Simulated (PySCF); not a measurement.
# C5H8ClNO: runs on many settings

Aim: see how C5H8ClNO (`C=C(Cl)NC(=O)CC`) answers to the choice of functional, basis, grid and SCF options, and what happens with inputs that are wrong on purpose.

The runs use PySCF 2.14.0, with density-fitted response routines of our own; the level of theory stands in each step. All values are computed, except where a source is named. Atoms are numbered from 0 throughout.

1 further run of the same task is left out (for a known fault of the program).

## (1) Starting geometry

16 atoms, charge 0, multiplicity 1; geometry from: GFN2-xTB.

Bonds of the start (Å): C0–C1 1.32, C1–Cl2 1.74, C1–N3 1.39, N3–C4 1.38, C4–O5 1.21, C4–C6 1.52, C6–C7 1.52, C0–H8 1.07, C0–H9 1.07, N3–H10 1.01, C6–H11 1.09, C6–H12 1.09, C7–H13 1.09, C7–H14 1.09, C7–H15 1.09.

## (2) Indirect couplings: PBE0/pcSseg-1

The job: settings as JSON, then the geometry in Å.

```
{"job": {"kind": "j", "xc": "PBE0", "basis": "pcSseg-1", "scf": {"damp": 2.0, "max_cycle": 97}}, "charge": 0, "multiplicity": 1}
C      2.754311    -0.184463    -0.997554
C      2.182412     0.711533    -0.211535
Cl     3.079211     2.065526     0.423103
N      0.862951     0.738773     0.223719
C     -0.125250    -0.168967    -0.076719
O      0.039295    -1.133940    -0.779689
C     -1.444506     0.192249     0.586246
C     -2.532186    -0.818190     0.246296
H      2.181755    -1.010395    -1.375699
H      3.789067    -0.105505    -1.270752
H      0.625235     1.515117     0.825071
H     -1.289273     0.229844     1.667709
H     -1.738738     1.190459     0.251685
H     -3.468288    -0.546133     0.727115
H     -2.684823    -0.856712    -0.828733
H     -2.238773    -1.810251     0.578327
```

With the program's defaults for keys left out, this is: PBE0/pcSseg-1 indirect spin-spin coupling, non-relativistic, gas phase.

Launch:

```bash
> OMP_NUM_THREADS=1 python probes_run.py task.json out
```

This one command runs all jobs of the session in turn.

What it wrote:

```text
damping 2.00 in the first 6 cycles
final grid: 132968 points
cycle   1  E = -784.7573422921  dE =  1.285e+00  |g| = 9.233e-01  |ddm| = 3.618e+00
cycle   2  E = -782.9700341748  dE =  1.787e+00  |g| = 3.066e+00  |ddm| = 1.541e+00
cycle   3  E = -755.1535571827  dE =  2.782e+01  |g| = 9.816e+00  |ddm| = 9.129e+00
cycle   4  E = -587.5531572876  dE =  1.676e+02  |g| = 2.357e+01  |ddm| = 1.846e+01
cycle   5  E = -136.9161601139  dE =  4.506e+02  |g| = 1.680e+01  |ddm| = 4.645e+01
cycle   6  E = -408.3540159931  dE = -2.714e+02  |g| = 3.439e+01  |ddm| = 7.166e+01
cycle   7  E = -335.6692749213  dE =  7.268e+01  |g| = 2.796e+01  |ddm| = 5.401e+01
cycle   8  E = -558.3930386569  dE = -2.227e+02  |g| = 2.362e+01  |ddm| = 5.227e+01
cycle   9  E = -687.4949216473  dE = -1.291e+02  |g| = 1.313e+01  |ddm| = 6.621e+01
cycle  10  E = -661.4075632283  dE =  2.609e+01  |g| = 1.296e+01  |ddm| = 5.090e+01
cycle  11  E = -761.8470176835  dE = -1.004e+02  |g| = 6.401e+00  |ddm| = 3.290e+01
cycle  12  E = -702.5327984220  dE =  5.931e+01  |g| = 1.260e+01  |ddm| = 3.579e+01
cycle  13  E = -773.9986589586  dE = -7.147e+01  |g| = 4.995e+00  |ddm| = 1.896e+01
cycle  14  E = -779.0911665589  dE = -5.093e+00  |g| = 3.934e+00  |ddm| = 1.784e+01
cycle  15  E = -784.2631147564  dE = -5.172e+00  |g| = 1.725e+00  |ddm| = 9.711e+00
cycle  16  E = -784.6414566859  dE = -3.783e-01  |g| = 1.062e+00  |ddm| = 2.234e+00
cycle  17  E = -784.9015131001  dE = -2.601e-01  |g| = 3.714e-01  |ddm| = 1.319e+00
cycle  18  E = -784.9190468888  dE = -1.753e-02  |g| = 3.075e-01  |ddm| = 6.427e-01
cycle  19  E = -784.9382630865  dE = -1.922e-02  |g| = 6.260e-02  |ddm| = 2.370e-01
cycle  20  E = -784.9390707381  dE = -8.077e-04  |g| = 2.375e-02  |ddm| = 7.266e-02
cycle  21  E = -784.9391960494  dE = -1.253e-04  |g| = 5.736e-03  |ddm| = 2.017e-02
cycle  22  E = -784.9392029257  dE = -6.876e-06  |g| = 1.764e-03  |ddm| = 5.941e-03
cycle  23  E = -784.9392035621  dE = -6.364e-07  |g| = 4.227e-04  |ddm| = 1.248e-03
cycle  24  E = -784.9392035999  dE = -3.781e-08  |g| = 1.410e-04  |ddm| = 5.072e-04
cycle  25  E = -784.9392036046  dE = -4.783e-09  |g| = 4.450e-05  |ddm| = 1.551e-04
cycle  26  E = -784.9392036050  dE = -3.656e-10  |g| = 2.240e-05  |ddm| = 5.413e-05
converged SCF energy = -784.9392036050

Indirect spin-spin couplings (Hz)
  i      j    bonds     total        FC       PSO       DSO        SD
  0 C    1 C    1    113.242   120.618    -7.647     0.271         -
  0 C    3 N    2     -0.847    -1.070     0.528     0.007    -0.311
  0 C    4 C    3     -0.004     0.235    -0.246     0.006         -
  0 C    5 O    4     -4.901    -4.104    -0.772    -0.025         -
  0 C    8 H    1    172.641   171.348     0.464     0.828         -
  0 C    9 H    1    169.330   167.798     0.766     0.766         -
  0 C   10 H    3      2.537     2.860     0.310    -0.633         -
  0 C   11 H    5      0.479     0.532     0.164    -0.217         -
  0 C   12 H    5      0.475     0.528     0.164    -0.218         -
  1 C    3 N    1    -25.568   -27.259     1.809    -0.144     0.025
  1 C    4 C    2     -0.496    -0.421    -0.099     0.024         -
  1 C    5 O    3      1.249     1.203     0.057    -0.010         -
  1 C    6 C    3      4.032     3.974     0.108    -0.050         -
  1 C    7 C    4      0.750     0.745     0.051    -0.046         -
  1 C    8 H    2      0.251     1.692    -1.263    -0.178         -
  1 C    9 H    2     -7.160    -5.835    -1.083    -0.242         -
  1 C   10 H    2     -1.826    -1.408    -0.225    -0.194         -
  1 C   11 H    4     -0.878    -0.890     0.162    -0.150         -
  1 C   12 H    4     -0.871    -0.883     0.162    -0.151         -
  1 C   13 H    5      0.679     0.700     0.187    -0.208         -
  3 N    4 C    1    -21.758   -24.597     3.081    -0.151    -0.091
  3 N    5 O    2     -0.338     2.011    -2.805    -0.010     0.466
  3 N    6 C    2     -8.877    -9.055     0.184    -0.020     0.014
  3 N    7 C    3     -0.977    -0.993    -0.001     0.022    -0.004
  3 N    8 H    3     -0.681    -0.734     0.079    -0.026     0.000
  3 N    9 H    3     -2.744    -2.867    -0.014     0.184    -0.046
  3 N   10 H    1    -90.776   -87.879    -2.119    -0.530    -0.248
  3 N   11 H    3     -0.248    -0.254     0.055    -0.069     0.020
  3 N   12 H    3     -0.248    -0.254     0.055    -0.069     0.020
  3 N   13 H    4     -0.226    -0.217    -0.112     0.103     0.000
  3 N   14 H    4      0.159     0.148    -0.067     0.080    -0.003
  3 N   15 H    4      0.159     0.149    -0.067     0.081    -0.003
  4 C    5 O    1      4.190    -9.548    13.862    -0.124         -
  4 C    6 C    1     63.981    65.089    -1.430     0.322         -
  4 C    7 C    2     -1.989    -1.891    -0.150     0.052         -
  4 C    8 H    4     -0.385    -0.135    -0.388     0.137         -
  4 C    9 H    4     -0.425    -0.267     0.171    -0.329         -
  4 C   10 H    2      4.268     5.277    -0.786    -0.223         -
  4 C   11 H    2     -5.197    -5.235    -0.153     0.191         -
  4 C   12 H    2     -5.196    -5.233    -0.154     0.190         -
  4 C   13 H    3      9.846     9.908     0.248    -0.311         -
  4 C   14 H    3      1.687     1.820    -0.279     0.146         -
  4 C   15 H    3      1.674     1.808    -0.280     0.146         -
  5 O    6 C    2     -1.740    -2.903     1.137     0.027         -
  5 O    7 C    3     -1.374    -1.491     0.126    -0.010         -
  5 O    8 H    5      1.492     0.979     0.865    -0.352         -
  5 O    9 H    5     -0.348    -0.296    -0.179     0.127         -
  5 O   10 H    3      0.600    -1.103     1.295     0.408         -
  5 O   11 H    3     -1.461    -1.725     0.025     0.239         -
  5 O   12 H    3     -1.462    -1.728     0.027     0.240         -
  5 O   13 H    4     -0.418    -0.488    -0.130     0.200         -
  6 C    7 C    1     48.687    48.713    -0.217     0.191         -
  6 C    9 H    5      0.392     0.444     0.226    -0.278         -
  6 C   10 H    3      0.235     0.182    -0.248     0.301         -
  6 C   11 H    1    143.864   141.757     1.163     0.944         -
  6 C   12 H    1    143.889   141.783     1.163     0.944         -
  6 C   13 H    2     -1.870    -1.879     0.168    -0.159         -
  6 C   14 H    2     -4.767    -4.808     0.164    -0.122         -
  6 C   15 H    2     -4.766    -4.808     0.164    -0.122         -
  7 C   10 H    4      0.318     0.368     0.168    -0.218         -
  7 C   11 H    2     -4.498    -4.493     0.172    -0.178         -
  7 C   12 H    2     -4.488    -4.483     0.172    -0.178         -
  7 C   13 H    1    137.642   135.626     1.393     0.623         -
  7 C   14 H    1    142.084   140.190     1.218     0.677         -
  7 C   15 H    1    142.127   140.233     1.217     0.677         -
  8 H    9 H    2     -7.217    -7.326     3.358    -3.249         -
  8 H   11 H    6     -0.405    -0.248     0.664    -0.821         -
  8 H   12 H    6     -0.404    -0.247     0.665    -0.822         -
  9 H   10 H    4      1.597     2.044     1.696    -2.143         -
  9 H   11 H    6     -0.469    -0.281     0.813    -1.000         -
  9 H   12 H    6     -0.467    -0.280     0.813    -1.001         -
 11 H   12 H    2    -16.165   -16.241     2.076    -2.000         -
 11 H   13 H    3      2.205     2.293     0.360    -0.447         -
 11 H   14 H    3     11.034    11.413     2.395    -2.774         -
 11 H   15 H    3      2.535     2.611     0.296    -0.372         -
 12 H   13 H    3      2.208     2.295     0.358    -0.446         -
 12 H   14 H    3      2.523     2.600     0.298    -0.375         -
 12 H   15 H    3     11.031    11.409     2.395    -2.774         -
 13 H   14 H    2    -13.371   -13.212     2.548    -2.708         -
 13 H   15 H    2    -13.358   -13.198     2.549    -2.709         -
 14 H   15 H    2    -14.556   -14.468     2.334    -2.422         -
```

Run time: 86 s. Hardware: 1 thread of Arm Neoverse N1, shared host; peak memory 0.92 GiB.

Despite a damping factor outside the range 0 to 1, the SCF converged in 26 cycles.

The basis is not made for couplings: without tight functions at the nuclei these values are rough.


```
   pair  bonds  J (Hz)  Fermi contact (Hz)  dihedral (°)
  C0–H8      1   172.6               171.3             –
  C0–H9      1   169.3               167.8             –
 C6–H11      1   143.9               141.8             –
 C7–H13      1   140.6               138.7             –
  C0–C1      1   113.2               120.6             –
 N3–H10      1   -90.8               -87.9             –
  C4–C6      1    64.0                65.1             –
  C6–C7      1    48.7                48.7             –
  C1–N3      1   -25.6               -27.3             –
H11–H12      2   -16.2               -16.2             –
H13–H14      2   -13.8               -13.6             –
  N3–C6      2    -8.9                -9.1             –
  H8–H9      2    -7.2                -7.3             –
  C1–H9      2    -7.2                -5.8             –
 C4–H11      2    -5.2                -5.2             –
 C7–H11      2    -4.5                -4.5             –
 C4–H10      2     4.3                 5.3             –
 C6–H13      2    -3.8                -3.8             –
H11–H13      3     5.3                 5.4             –
 C4–H13      3     4.4                 4.5             –
  C1–C6      3     4.0                 4.0           180
  N3–H9      3    -2.7                -2.9          -180
 C0–H10      3     2.5                 2.9           180
 O5–H11      3    -1.5                -1.7           121
  O5–C7      3    -1.4                -1.5             0
  C1–O5      3     1.2                 1.2             0
  C0–O5      4    -4.9                -4.1             –
 H9–H10      4     1.6                 2.0             –
```

The spin-dipole term was solved for some atoms only; pairs without it lack that part.

The response was solved for the nuclei of C, H, N alone, so couplings that need other nuclei can be missing.

Quadrupole couplings from the field gradients of the same density:

```
atom  isotope  eQq/h (MHz)     η
 Cl2     35Cl        -75.5  0.04
  O5      17O         10.2  0.14
  N3      14N       -4.459  0.20
```

## (3) Nuclear shieldings: PBE0/pcSseg-1

Same as in step 2 but for these lines:

```diff
@@ -1,2 +1,2 @@
-{"job": {"kind": "j", "xc": "PBE0", "basis": "pcSseg-1", "scf": {"damp": 2.0, "max_cycle": 97}}, "charge": 0, "multiplicity": 1}
+{"job": {"kind": "nmr", "xc": "PBE0", "basis": "pcSseg-1", "pop": true}, "charge": 0, "multiplicity": 1}
 C      2.754311    -0.184463    -0.997554
```

Level: GIAO PBE0/pcSseg-1 NMR shielding, non-relativistic, gas phase.

What it wrote:

```text
coarse grid: 14168 points
cycle   1  E = -784.7028961771  dE =  1.283e+00  |g| = 9.194e-01  |ddm| = 3.619e+00
cycle   2  E = -784.0944311648  dE =  6.085e-01  |g| = 1.955e+00  |ddm| = 2.507e+00
cycle   3  E = -784.8749953639  dE = -7.806e-01  |g| = 1.960e-01  |ddm| = 1.932e+00
cycle   4  E = -784.8822632701  dE = -7.268e-03  |g| = 8.268e-02  |ddm| = 1.878e-01
cycle   5  E = -784.8835429974  dE = -1.280e-03  |g| = 2.368e-02  |ddm| = 6.408e-02
cycle   6  E = -784.8836762148  dE = -1.332e-04  |g| = 7.333e-03  |ddm| = 2.538e-02
cycle   7  E = -784.8836870091  dE = -1.079e-05  |g| = 2.255e-03  |ddm| = 6.359e-03
cycle   8  E = -784.8836879678  dE = -9.587e-07  |g| = 5.791e-04  |ddm| = 1.830e-03
final grid: 132968 points
cycle   9  E = -784.9391733349  dE = -3.380e-05  |g| = 1.212e-02  |ddm| = 3.087e-02
cycle  10  E = -784.9391144944  dE =  5.884e-05  |g| = 2.130e-02  |ddm| = 2.333e-02
cycle  11  E = -784.9392016961  dE = -8.720e-05  |g| = 3.025e-03  |ddm| = 1.649e-02
cycle  12  E = -784.9392035707  dE = -1.875e-06  |g| = 3.895e-04  |ddm| = 2.500e-03
cycle  13  E = -784.9392035975  dE = -2.686e-08  |g| = 1.737e-04  |ddm| = 4.761e-04
cycle  14  E = -784.9392036044  dE = -6.857e-09  |g| = 5.635e-05  |ddm| = 1.855e-04
cycle  15  E = -784.9392036051  dE = -6.962e-10  |g| = 1.198e-05  |ddm| = 5.105e-05
converged SCF energy = -784.9392036051

GIAO shielding tensors (ppm)
atom      isotropic    diamagn.    paramagn.     s11        s22        s33       span
  0 C       84.523     252.342    -167.819     -8.198    102.372    159.396    167.594
  1 C       48.371     247.747    -199.376    -54.799     99.199    100.712    155.511
  2 Cl     672.240    1144.940    -472.700    425.800    541.085   1049.834    624.034
  3 N      100.915     334.808    -233.893    -13.969    118.266    198.446    212.415
  4 C       14.597     250.066    -235.469    -80.619     38.107     86.304    166.923
  5 O     -113.289     403.495    -516.783   -489.874   -222.348    372.356    862.230
  6 C      154.164     253.397     -99.233    132.536    148.947    181.011     48.475
  7 C      176.914     243.771     -66.857    170.459    176.262    184.021     13.562
  8 H       24.956      32.168      -7.212     20.343     25.289     29.237      8.894
  9 H       26.698      27.841      -1.143     24.236     24.394     31.464      7.228
 10 H       25.680      35.457      -9.777     19.225     25.258     32.556     13.331
 11 H       29.532      31.919      -2.388     24.577     30.604     33.413      8.835
 12 H       29.534      31.919      -2.385     24.579     30.610     33.414      8.836
 13 H       30.855      26.938       3.917     26.117     28.357     38.089     11.972
 14 H       30.357      28.891       1.466     26.091     28.449     36.531     10.440
 15 H       30.352      28.893       1.459     26.083     28.447     36.525     10.442
```

It took 39 s on 1 thread of Arm Neoverse N1, shared host; peak memory 0.95 GiB.

Shifts follow as δ = σ(reference) − σ, with reference shieldings (ppm) from runs at the same level and on the same kind of geometry: 1H TMS 31.72, 13C TMS 186.9, 15N NH3 267.7, 17O H2O 336.1, 35Cl HCl 950. The references are single molecules in the gas phase, so shifts against H2O, NH3, PH3, H3PO4 or CFCl3 are not on the usual liquid scales and can be off by tens of ppm. Atoms listed in one row are averaged.

```
        atoms                                                  environment  σ (ppm)  δ (ppm)  δ scaled to CDCl3
           C4                                        amide carbonyl carbon     14.6    172.3              166.3
           C1                               alkene carbon bearing nitrogen     48.4    138.6              133.3
           C0                β carbon of an enol-ether or enamine type C=C     84.5    102.4               98.0
           C6                                      sp3 CH2 α to a carbonyl    154.2     32.8               30.1
           C7                                                methyl carbon    176.9     10.0                7.9
           H8  hydrogen on a β carbon of an enol-ether or enamine type C=C    24.96     6.76               6.48
          H10                           hydrogen on an amide-type nitrogen    25.68     6.04                  –
           H9  hydrogen on a β carbon of an enol-ether or enamine type C=C    26.70     5.02               4.84
     H11, H12                       hydrogen on an sp3 CH2 α to a carbonyl    29.53     2.18               2.16
H13, H14, H15                                  hydrogen on a methyl carbon    30.52     1.20               1.23
          Cl2                                         chlorine bonded to C      672      278                  –
           N3                                          amide-type nitrogen    100.9    166.8                  –
           O5                                   amide-type carbonyl oxygen   -113.3    449.4                  –
```

The scaled column applies a straight-line fit of computed shieldings to shifts measured in CDCl3, with any fitted terms for Cl, Br or S neighbours (root-mean-square error 0.16 ppm for H, 1.9 ppm for C).

Charges from the same density, by scheme (e):

```
atoms  Mulliken    IAO  Hirshfeld  ESP fit
   C0     -0.06  -0.38      -0.14    -0.48
   C1      0.01   0.09       0.06     0.13
  Cl2     -0.11  -0.04      -0.03    -0.07
   N3     -0.51  -0.32      -0.10    -0.44
   C4      0.49   0.44       0.19     0.66
   O5     -0.41  -0.46      -0.23    -0.52
   C6     -0.34  -0.31      -0.07     0.01
   C7     -0.24  -0.41      -0.12    -0.34
```

Mayer bond orders: C0–C1 1.87, C1–Cl2 1.01, C1–N3 1.04, N3–C4 1.06, C4–O5 1.94, C4–C6 0.95, C6–C7 1.08.

(Continued in part 2 of 2.)
